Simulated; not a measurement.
# AlH9O3Si3: molecular dynamics

Aim: follow the molecule's vibrations and see whether its bonds hold. The start is relaxed first. Runs: 150 steps of 0.5 fs at constant energy, with velocities drawn for 300 K; 150 steps of 0.5 fs under a Nosé-Hoover thermostat at 1500 K.

All numbers below are computed with an electronic-structure code (RKS PBE/STO-3G).

## (1) Starting point

Bond lengths (14 of 15 bonds, heavy atoms first): Al1–O2 1.780 Å, O2–Si3 1.680 Å, Al1–O7 1.780 Å, O7–Si8 1.680 Å, Al1–O12 1.780 Å, O12–Si13 1.680 Å, Si3–H4 1.460 Å, Si3–H5 1.460 Å, Si3–H6 1.460 Å, Si8–H9 1.460 Å, Si8–H10 1.460 Å, Si8–H11 1.460 Å, Si13–H14 1.460 Å, Si13–H15 1.460 Å. Angles (14 of 24 angles, heavy atoms first): Al1–O2–Si3 125.0°, O2–Al1–O7 120.0°, O2–Al1–O12 120.0°, O7–Al1–O12 120.0°, Al1–O7–Si8 125.0°, Al1–O12–Si13 125.0°, O2–Si3–H4 109.5°, O2–Si3–H5 109.5°, O2–Si3–H6 109.5°, O7–Si8–H9 109.5°, O7–Si8–H10 109.5°, O7–Si8–H11 109.5°, O12–Si13–H14 109.5°, O12–Si13–H15 109.5°.

Structure file:

```xyz
16

Al    0.0000    0.0000    0.0000
O     0.0000    0.0000    1.7800
Si   -1.3147   -0.4067    2.7436
H    -2.2390   -1.2403    1.9804
H    -0.8506   -1.1432    3.9157
H    -1.9987    0.8095    3.1733
O     1.5415    0.0000   -0.8900
Si    2.3874   -1.3760   -1.3520
H     1.4599   -2.3514   -1.9176
H     3.3882   -1.0195   -2.3535
H     3.0504   -1.9546   -0.1870
O    -1.5415    0.0000   -0.8900
Si   -2.6907   -1.2238   -0.8267
H    -2.2881   -2.2198    0.1620
H    -3.9833   -0.6595   -0.4496
H    -2.8007   -1.8572   -2.1376
```

## (2) Preparing the start

File input.yaml:

```yaml
crystal:
  periodic: [false, false, false]
  atoms:
    - { symbol: Al, position_ang: [0.0, 0.0, 0.0] }
    - { symbol: O, position_ang: [0.0, 0.0, 1.78] }
    - { symbol: Si, position_ang: [-1.3147, -0.4067, 2.7436] }
    - { symbol: H, position_ang: [-2.239, -1.2403, 1.9804] }
    - { symbol: H, position_ang: [-0.8506, -1.1432, 3.9157] }
    - { symbol: H, position_ang: [-1.9987, 0.8095, 3.1733] }
    - { symbol: O, position_ang: [1.5415, 0.0, -0.89] }
    - { symbol: Si, position_ang: [2.3874, -1.376, -1.352] }
    - { symbol: H, position_ang: [1.4599, -2.3514, -1.9176] }
    - { symbol: H, position_ang: [3.3882, -1.0195, -2.3535] }
    - { symbol: H, position_ang: [3.0504, -1.9546, -0.187] }
    - { symbol: O, position_ang: [-1.5415, 0.0, -0.89] }
    - { symbol: Si, position_ang: [-2.6907, -1.2238, -0.8267] }
    - { symbol: H, position_ang: [-2.2881, -2.2198, 0.162] }
    - { symbol: H, position_ang: [-3.9833, -0.6595, -0.4496] }
    - { symbol: H, position_ang: [-2.8007, -1.8572, -2.1376] }
basis:
  gaussian: { orbitals: STO-3G }
hamiltonian:
  xc: pbe
relax:
  f_tol: 0.02
  max_steps: 40
output:
  orbitals: {}
```

Command:

```console
$ dft run input.yaml --threads 1 --pin off --max-ram 2048MiB --backend cpu --events-out ev --progress --plain --runs-dir out
```

Output (excerpt; [...] marks lines left out):

```text
Warning: RAYON_NUM_THREADS=1 ignored (pool sized by the plan → 1); use --threads N
[...]
Functional definition: PBE
[...]
807 factors; integrals over basis functions are off by at most 1.1e-5 eV
[...]
mean field -36058.31769202 eV, -1325.1187339761 hartree, gradient 1.1e-5 eV, S^2 0.000000; 0 other end points of the search recorded, 0 dependent functions left out
[...]
reference -36058.31772177 eV, -1325.1187350696 hartree; 44, 44 occupied and 16, 16 virtual orbitals, 807 factors
relax step   1: F+E_penalty+E_count = -36058.31769202 eV  Δ(F+E_penalty+E_count) = +0.000e0 eV  max|allowed force component| = 2.345e0 eV/Å  Δτ_max = 0.0000 Å  (25 SCF iters, accepted)
[...]
relax step   4: F+E_penalty+E_count = -36058.95569618 eV  Δ(F+E_penalty+E_count) = -4.711e-2 eV  max|allowed force component| = 2.409e-1 eV/Å  Δτ_max = 0.1999 Å  (32 SCF iters, accepted)
[...]
relax step   7: F+E_penalty+E_count = -36059.04540969 eV  Δ(F+E_penalty+E_count) = -2.529e-2 eV  max|allowed force component| = 3.221e-1 eV/Å  Δτ_max = 0.1142 Å  (25 SCF iters, accepted)
[...]
relax step  10: F+E_penalty+E_count = -36059.15171704 eV  Δ(F+E_penalty+E_count) = -5.504e-2 eV  max|allowed force component| = 1.442e-1 eV/Å  Δτ_max = 0.2000 Å  (28 SCF iters, accepted)
[...]
relax step  13: F+E_penalty+E_count = -36059.21750360 eV  Δ(F+E_penalty+E_count) = -1.183e-2 eV  max|allowed force component| = 4.175e-1 eV/Å  Δτ_max = 0.1977 Å  (26 SCF iters, accepted)
[...]
relax step  14: F+E_penalty+E_count = -36059.23549526 eV  Δ(F+E_penalty+E_count) = -1.799e-2 eV  max|allowed force component| = 2.495e-1 eV/Å  Δτ_max = 0.0568 Å  (25 SCF iters, accepted)
[...]
relax step  15: F+E_penalty+E_count = -36059.25917204 eV  Δ(F+E_penalty+E_count) = -2.368e-2 eV  max|allowed force component| = 1.968e-2 eV/Å  Δτ_max = 0.1847 Å  (26 SCF iters, accepted)
[...]
809 factors; integrals over basis functions are off by at most 3.6e-5 eV
```

## (3) The log goes on: start relaxed

The log, continued:

```text
mean field -36059.27071606 eV, -1325.1537569636 hartree, gradient 1.6e-5 eV, S^2 0.000000; 0 other end points of the search recorded, 0 dependent functions left out
the calculation of the forces begins
reference -36059.27074761 eV, -1325.1537581231 hartree; 44, 44 occupied and 16, 16 virtual orbitals, 809 factors
relax step  16: F+E_penalty+E_count = -36059.27071606 eV  Δ(F+E_penalty+E_count) = -1.154e-2 eV  max|allowed force component| = 1.851e-1 eV/Å  Δτ_max = 0.1950 Å  (26 SCF iters, accepted)
these checks for a lower state are left out or cut short: starts, cluster_reference, orbital_swaps, neighbouring_geometries, increment
809 factors; integrals over basis functions are off by at most 4.0e-5 eV
mean field evaluation 128: about -36059.2778 eV, gradient 9.3e-5 eV
mean field -36059.27779118 eV, -1325.1540169695 hartree, gradient 1.2e-5 eV, S^2 0.000000; 0 other end points of the search recorded, 0 dependent functions left out
the calculation of the forces begins
reference -36059.27782260 eV, -1325.1540181241 hartree; 44, 44 occupied and 16, 16 virtual orbitals, 809 factors
relax step  17: F+E_penalty+E_count = -36059.27779118 eV  Δ(F+E_penalty+E_count) = -7.075e-3 eV  max|allowed force component| = 2.202e-1 eV/Å  Δτ_max = 0.1220 Å  (24 SCF iters, accepted)
these checks for a lower state are left out or cut short: starts, cluster_reference, orbital_swaps, neighbouring_geometries, increment
809 factors; integrals over basis functions are off by at most 4.3e-5 eV
mean field -36059.28659633 eV, -1325.1543405529 hartree, gradient 1.8e-5 eV, S^2 0.000000; 0 other end points of the search recorded, 0 dependent functions left out
the calculation of the forces begins
reference -36059.28662758 eV, -1325.1543417013 hartree; 44, 44 occupied and 16, 16 virtual orbitals, 809 factors
relax step  18: F+E_penalty+E_count = -36059.28659633 eV  Δ(F+E_penalty+E_count) = -8.805e-3 eV  max|allowed force component| = 1.626e-1 eV/Å  Δτ_max = 0.0927 Å  (24 SCF iters, accepted)
these checks for a lower state are left out or cut short: starts, cluster_reference, orbital_swaps, neighbouring_geometries, increment
810 factors; integrals over basis functions are off by at most 2.9e-5 eV
mean field -36059.29500537 eV, -1325.1546495792 hartree, gradient 2.3e-5 eV, S^2 0.000000; 0 other end points of the search recorded, 0 dependent functions left out
the calculation of the forces begins
reference -36059.29503659 eV, -1325.1546507267 hartree; 44, 44 occupied and 16, 16 virtual orbitals, 810 factors
relax step  19: F+E_penalty+E_count = -36059.29500537 eV  Δ(F+E_penalty+E_count) = -8.409e-3 eV  max|allowed force component| = 1.348e-1 eV/Å  Δτ_max = 0.1539 Å  (24 SCF iters, accepted)
these checks for a lower state are left out or cut short: starts, cluster_reference, orbital_swaps, neighbouring_geometries, increment
810 factors; integrals over basis functions are off by at most 3.0e-5 eV
mean field -36059.30078282 eV, -1325.1548618965 hartree, gradient 1.7e-5 eV, S^2 0.000000; 0 other end points of the search recorded, 0 dependent functions left out
the calculation of the forces begins
reference -36059.30081407 eV, -1325.1548630453 hartree; 44, 44 occupied and 16, 16 virtual orbitals, 810 factors
relax step  20: F+E_penalty+E_count = -36059.30078282 eV  Δ(F+E_penalty+E_count) = -5.777e-3 eV  max|allowed force component| = 1.656e-1 eV/Å  Δτ_max = 0.1331 Å  (24 SCF iters, accepted)
these checks for a lower state are left out or cut short: starts, cluster_reference, orbital_swaps, neighbouring_geometries, increment
810 factors; integrals over basis functions are off by at most 3.0e-5 eV
mean field -36059.30447999 eV, -1325.1549977651 hartree, gradient 1.4e-5 eV, S^2 0.000000; 0 other end points of the search recorded, 0 dependent functions left out
the calculation of the forces begins
reference -36059.30451129 eV, -1325.1549989156 hartree; 44, 44 occupied and 16, 16 virtual orbitals, 810 factors
relax step  21: F+E_penalty+E_count = -36059.30447999 eV  Δ(F+E_penalty+E_count) = -3.697e-3 eV  max|allowed force component| = 1.549e-1 eV/Å  Δτ_max = 0.0632 Å  (25 SCF iters, accepted)
these checks for a lower state are left out or cut short: starts, cluster_reference, orbital_swaps, neighbouring_geometries, increment
809 factors; integrals over basis functions are off by at most 3.0e-5 eV
mean field evaluation 160: about -36059.3669 eV, gradient 1.8e0 eV
mean field -36059.30923807 eV, -1325.1551726215 hartree, gradient 1.5e-5 eV, S^2 0.000000; 0 other end points of the search recorded, 0 dependent functions left out
the calculation of the forces begins
reference -36059.30926936 eV, -1325.1551737713 hartree; 44, 44 occupied and 16, 16 virtual orbitals, 809 factors
relax step  22: F+E_penalty+E_count = -36059.30923807 eV  Δ(F+E_penalty+E_count) = -4.758e-3 eV  max|allowed force component| = 6.766e-2 eV/Å  Δτ_max = 0.1058 Å  (24 SCF iters, accepted)
these checks for a lower state are left out or cut short: starts, cluster_reference, orbital_swaps, neighbouring_geometries, increment
809 factors; integrals over basis functions are off by at most 2.9e-5 eV
mean field -36059.31170939 eV, -1325.1552634409 hartree, gradient 1.5e-5 eV, S^2 0.000000; 0 other end points of the search recorded, 0 dependent functions left out
the calculation of the forces begins
reference -36059.31174062 eV, -1325.1552645886 hartree; 44, 44 occupied and 16, 16 virtual orbitals, 809 factors
relax step  23: F+E_penalty+E_count = -36059.31170939 eV  Δ(F+E_penalty+E_count) = -2.471e-3 eV  max|allowed force component| = 1.091e-1 eV/Å  Δτ_max = 0.1174 Å  (24 SCF iters, accepted)
these checks for a lower state are left out or cut short: starts, cluster_reference, orbital_swaps, neighbouring_geometries, increment
809 factors; integrals over basis functions are off by at most 2.9e-5 eV
mean field -36059.31333348 eV, -1325.1553231250 hartree, gradient 1.5e-5 eV, S^2 0.000000; 0 other end points of the search recorded, 0 dependent functions left out
the calculation of the forces begins
reference -36059.31336462 eV, -1325.1553242692 hartree; 44, 44 occupied and 16, 16 virtual orbitals, 809 factors
relax step  24: F+E_penalty+E_count = -36059.31333348 eV  Δ(F+E_penalty+E_count) = -1.624e-3 eV  max|allowed force component| = 9.588e-2 eV/Å  Δτ_max = 0.0663 Å  (25 SCF iters, accepted)
these checks for a lower state are left out or cut short: starts, cluster_reference, orbital_swaps, neighbouring_geometries, increment
809 factors; integrals over basis functions are off by at most 2.9e-5 eV
mean field -36059.31437294 eV, -1325.1553613244 hartree, gradient 1.5e-5 eV, S^2 0.000000; 0 other end points of the search recorded, 0 dependent functions left out
the calculation of the forces begins
reference -36059.31440399 eV, -1325.1553624653 hartree; 44, 44 occupied and 16, 16 virtual orbitals, 809 factors
relax step  25: F+E_penalty+E_count = -36059.31437294 eV  Δ(F+E_penalty+E_count) = -1.039e-3 eV  max|allowed force component| = 3.370e-2 eV/Å  Δτ_max = 0.0549 Å  (25 SCF iters, accepted)
these checks for a lower state are left out or cut short: starts, cluster_reference, orbital_swaps, neighbouring_geometries, increment
810 factors; integrals over basis functions are off by at most 2.9e-5 eV
mean field evaluation 192: about -36059.3149 eV, gradient 9.8e-5 eV
mean field -36059.31486059 eV, -1325.1553792451 hartree, gradient 1.5e-5 eV, S^2 0.000000; 0 other end points of the search recorded, 0 dependent functions left out
the calculation of the forces begins
reference -36059.31489162 eV, -1325.1553803855 hartree; 44, 44 occupied and 16, 16 virtual orbitals, 810 factors
relax step  26: F+E_penalty+E_count = -36059.31486059 eV  Δ(F+E_penalty+E_count) = -4.876e-4 eV  max|allowed force component| = 1.741e-2 eV/Å  Δτ_max = 0.0513 Å  (24 SCF iters, accepted)
these checks for a lower state are left out or cut short: starts, cluster_reference, orbital_swaps, neighbouring_geometries, increment
810 factors; integrals over basis functions are off by at most 2.9e-5 eV
mean field -36059.31500700 eV, -1325.1553846258 hartree, gradient 1.4e-5 eV, S^2 0.000000; 0 other end points of the search recorded, 0 dependent functions left out
the calculation of the forces begins
reference -36059.31503805 eV, -1325.1553857666 hartree; 44, 44 occupied and 16, 16 virtual orbitals, 810 factors
relax step  27: F+E_penalty+E_count = -36059.31500700 eV  Δ(F+E_penalty+E_count) = -1.464e-4 eV  max|allowed force component| = 1.923e-2 eV/Å  Δτ_max = 0.0412 Å  (25 SCF iters, accepted)
810 factors; integrals over basis functions are off by at most 2.9e-5 eV
mean field -36059.31500700 eV, -1325.1553846258 hartree, gradient 1.4e-5 eV, S^2 0.000000; 1 other end points of the search recorded, 0 dependent functions left out
the calculation of the forces begins
reference -36059.31503805 eV, -1325.1553857666 hartree; 44, 44 occupied and 16, 16 virtual orbitals, 810 factors
Total energy: -36059.31503805 eV, -1325.1553857666 hartree
Atom 0 at    -0.492135    -0.914322     0.171858 Å, force    -0.004826     0.001588     0.004421 eV/Å
Atom 1 at     0.307407    -0.758479     1.672814 Å, force     0.000942     0.000288    -0.006151 eV/Å
Atom 2 at    -0.683211    -0.426101     3.029488 Å, force    -0.002995     0.000674     0.005487 eV/Å
Atom 3 at    -1.665104    -1.479280     3.295818 Å, force     0.000458    -0.000647    -0.001185 eV/Å
Atom 4 at     0.203166    -0.332678     4.183616 Å, force     0.000737    -0.000783    -0.001579 eV/Å
Atom 5 at    -1.411354     0.839054     2.913558 Å, force     0.000585    -0.000008    -0.001793 eV/Å
Atom 6 at     0.404440    -1.238111    -1.245037 Å, force     0.004348    -0.001158     0.003710 eV/Å
Atom 7 at     2.098902    -1.393804    -1.051158 Å, force     0.019227     0.006890     0.000162 eV/Å
Atom 8 at     2.477344    -2.506573    -0.177046 Å, force    -0.006069     0.006959    -0.006025 eV/Å
Atom 9 at     2.650906    -1.652443    -2.376443 Å, force    -0.006030     0.002350     0.012456 eV/Å
Atom 10 at     2.732079    -0.182197    -0.524056 Å, force    -0.010128    -0.014986    -0.008680 eV/Å
Atom 11 at    -2.189406    -0.744932     0.087611 Å, force     0.007505    -0.002282     0.003732 eV/Å
Atom 12 at    -2.893428    -0.925997    -1.462792 Å, force    -0.007239     0.002006    -0.007395 eV/Å
Atom 13 at    -2.661121    -2.247785    -2.049104 Å, force    -0.000816     0.004559     0.001530 eV/Å
Atom 14 at    -4.331578    -0.753231    -1.292823 Å, force     0.005470    -0.000801    -0.001659 eV/Å
Atom 15 at    -2.426806     0.074380    -2.425302 Å, force    -0.001168    -0.004649     0.002965 eV/Å
Dipole moment:     0.000235    -0.000557    -0.000339 e Å
```

Wall time 2.1 min (1 thread of Arm Neoverse V2, shared host); peak memory 0.15 GiB.

Relaxation path:

| step | energy from step 1 (eV) | largest force component (eV/Å) |
| --- | --- | --- |
| 1 | 0.0000 | 2.3449 |
| 2 | -0.4926 | 1.3770 |
| 3 | -0.5909 | 0.5441 |
| 4 | -0.6380 | 0.2409 |
| 5 | -0.6755 | 0.1233 |
| 6 | -0.7024 | 0.3357 |
| 7 | -0.7277 | 0.3221 |
| 8 | -0.7582 | 0.4264 |
| 9 | -0.7790 | 0.4762 |
| 10 | -0.8340 | 0.1442 |
| 11 | -0.8652 | 0.0889 |
| 12 | -0.8880 | 0.2146 |
| 13 | -0.8998 | 0.4175 |
| 14 | -0.9178 | 0.2495 |
| 15 | -0.9415 | 0.0197 |
| 16 | -0.9530 | 0.1851 |
| 17 | -0.9601 | 0.2202 |
| 18 | -0.9689 | 0.1626 |
| 19 | -0.9773 | 0.1348 |
| 20 | -0.9831 | 0.1656 |
| 21 | -0.9868 | 0.1549 |
| 22 | -0.9915 | 0.0677 |
| 23 | -0.9940 | 0.1091 |
| 24 | -0.9956 | 0.0959 |
| 25 | -0.9967 | 0.0337 |
| 26 | -0.9972 | 0.0174 |
| 27 | -0.9973 | 0.0192 |

Step 1 is the start.

After: Bond lengths (14 of 15 bonds, heavy atoms first): Al1–O2 1.708 Å, O2–Si3 1.712 Å, Al1–O7 1.708 Å, O7–Si8 1.713 Å, Al1–O12 1.708 Å, O12–Si13 1.712 Å, Si3–H4 1.464 Å, Si3–H5 1.458 Å, Si3–H6 1.464 Å, Si8–H9 1.465 Å, Si8–H10 1.459 Å, Si8–H11 1.465 Å, Si13–H14 1.465 Å, Si13–H15 1.458 Å. Angles (14 of 24 angles, heavy atoms first): Al1–O2–Si3 116.3°, O2–Al1–O7 120.0°, O2–Al1–O12 120.0°, O7–Al1–O12 120.0°, Al1–O7–Si8 116.3°, Al1–O12–Si13 116.3°, O2–Si3–H4 113.1°, O2–Si3–H5 106.7°, O2–Si3–H6 113.1°, O7–Si8–H9 113.1°, O7–Si8–H10 106.7°, O7–Si8–H11 113.1°, O12–Si13–H14 113.1°, O12–Si13–H15 106.7°.

## (4) Run 1

150 steps of 0.5 fs at constant energy, with velocities drawn for 300 K, from the relaxed start.

File input.yaml:

```yaml
crystal:
  periodic: [false, false, false]
  atoms:
    - { symbol: Al, position_ang: [-0.492135, -0.914322, 0.171858] }
    - { symbol: O, position_ang: [0.307407, -0.758479, 1.672814] }
    - { symbol: Si, position_ang: [-0.683211, -0.426101, 3.029488] }
    - { symbol: H, position_ang: [-1.665104, -1.47928, 3.295818] }
    - { symbol: H, position_ang: [0.203166, -0.332678, 4.183616] }
    - { symbol: H, position_ang: [-1.411354, 0.839054, 2.913558] }
    - { symbol: O, position_ang: [0.40444, -1.238111, -1.245037] }
    - { symbol: Si, position_ang: [2.098902, -1.393804, -1.051158] }
    - { symbol: H, position_ang: [2.477344, -2.506573, -0.177046] }
    - { symbol: H, position_ang: [2.650906, -1.652443, -2.376443] }
    - { symbol: H, position_ang: [2.732079, -0.182197, -0.524056] }
    - { symbol: O, position_ang: [-2.189406, -0.744932, 0.087611] }
    - { symbol: Si, position_ang: [-2.893428, -0.925997, -1.462792] }
    - { symbol: H, position_ang: [-2.661121, -2.247785, -2.049104] }
    - { symbol: H, position_ang: [-4.331578, -0.753231, -1.292823] }
    - { symbol: H, position_ang: [-2.426806, 0.07438, -2.425302] }
basis:
  gaussian: { orbitals: STO-3G }
hamiltonian:
  xc: pbe
md:
  timestep: 0.5
  n_steps: 150
  ensemble: nve
  temperature: 300.0
  initial_velocities: maxwell_boltzmann
  seed: 692123
```

Command:

```console
$ dft run input.yaml --threads 1 --pin off --max-ram 2048MiB --backend cpu --events-out ev --progress --plain --runs-dir out
```

Output (excerpt; [...] marks lines left out):

```text
Warning: RAYON_NUM_THREADS=1 ignored (pool sized by the plan → 1); use --threads N
[...]
[... 1 set-up line as earlier in the session ...]
[...]
816 factors; integrals over basis functions are off by at most 1.8e-5 eV
[...]
mean field -36059.31495515 eV, -1325.1553827203 hartree, gradient 1.8e-5 eV, S^2 0.000000; 0 other end points of the search recorded, 0 dependent functions left out
[...]
reference -36059.31498578 eV, -1325.1553838459 hartree; 44, 44 occupied and 16, 16 virtual orbitals, 816 factors
md step     0: t =     0.00 fs  T =   300.0 K  F+E_penalty+E_count = -36059.31495515 eV  E_kin = 0.542892 eV  conserved = -36058.77206316 eV  (24 SCF iters)
[...]
md step    18: t =     9.00 fs  T =    73.6 K  F+E_penalty+E_count = -36058.90376265 eV  E_kin = 0.133175 eV  conserved = -36058.77058757 eV  (22 SCF iters)
[...]
md step    36: t =    18.00 fs  T =   215.9 K  F+E_penalty+E_count = -36059.16218271 eV  E_kin = 0.390707 eV  conserved = -36058.77147527 eV  (22 SCF iters)
[...]
md step    54: t =    27.00 fs  T =   189.7 K  F+E_penalty+E_count = -36059.11472489 eV  E_kin = 0.343267 eV  conserved = -36058.77145749 eV  (23 SCF iters)
[...]
md step    72: t =    36.00 fs  T =    82.5 K  F+E_penalty+E_count = -36058.91988999 eV  E_kin = 0.149248 eV  conserved = -36058.77064185 eV  (22 SCF iters)
md step    73: t =    36.50 fs  T =    80.0 K  F+E_penalty+E_count = -36058.91549052 eV  E_kin = 0.144787 eV  conserved = -36058.77070396 eV  (22 SCF iters)
md step    74: t =    37.00 fs  T =    82.1 K  F+E_penalty+E_count = -36058.91933214 eV  E_kin = 0.148488 eV  conserved = -36058.77084420 eV  (22 SCF iters)
```

## (5) More of the same log: dynamics from the start

Output, continued (excerpt; [...] marks lines left out):

```text
md step    75: t =    37.50 fs  T =    87.4 K  F+E_penalty+E_count = -36058.92921269 eV  E_kin = 0.158188 eV  conserved = -36058.77102491 eV  (22 SCF iters)
[...]
md step    94: t =    47.00 fs  T =   244.1 K  F+E_penalty+E_count = -36059.21322799 eV  E_kin = 0.441666 eV  conserved = -36058.77156207 eV  (28 SCF iters)
[...]
md step   113: t =    56.50 fs  T =    77.3 K  F+E_penalty+E_count = -36058.91073770 eV  E_kin = 0.139824 eV  conserved = -36058.77091392 eV  (22 SCF iters)
[...]
md step   132: t =    66.00 fs  T =   186.9 K  F+E_penalty+E_count = -36059.10974620 eV  E_kin = 0.338137 eV  conserved = -36058.77160913 eV  (22 SCF iters)
[...]
md step   149: t =    74.50 fs  T =   147.7 K  F+E_penalty+E_count = -36059.03819652 eV  E_kin = 0.267258 eV  conserved = -36058.77093871 eV  (22 SCF iters)
[...]
Atom 6 at     0.337103    -1.271847    -1.205349 Å, force    -0.272412    -0.060807     0.385239 eV/Å
Atom 7 at     2.029507    -1.412388    -1.050630 Å, force     0.355415    -0.770737     0.016845 eV/Å
Atom 8 at     2.639596    -1.813917     0.278063 Å, force    -0.589037    -0.046613    -0.988125 eV/Å
Atom 9 at     2.395556    -2.300128    -2.190120 Å, force     0.095903     0.173162     0.775362 eV/Å
Atom 10 at     2.615457    -0.138145    -1.341734 Å, force     0.372420     0.718646    -0.137273 eV/Å
Atom 11 at    -2.227229    -0.556724    -0.020375 Å, force    -0.682974     0.127515     0.489487 eV/Å
Atom 12 at    -2.805478    -0.993997    -1.556146 Å, force     0.110533     0.327412    -0.440340 eV/Å
Atom 13 at    -2.563837    -2.385326    -1.868002 Å, force    -0.020928    -0.445882    -0.086943 eV/Å
Atom 14 at    -4.242548    -0.759507    -1.589652 Å, force    -0.015449     0.085689    -0.025487 eV/Å
Atom 15 at    -2.112516    -0.207073    -2.582092 Å, force    -0.287061    -0.005294    -0.111306 eV/Å
Dipole moment:    -0.067199    -0.041396     0.015357 e Å
```

It took 11 min on 1 thread of Arm Neoverse V2, shared host; peak memory 0.12 GiB.

[end of part 1 of 2]
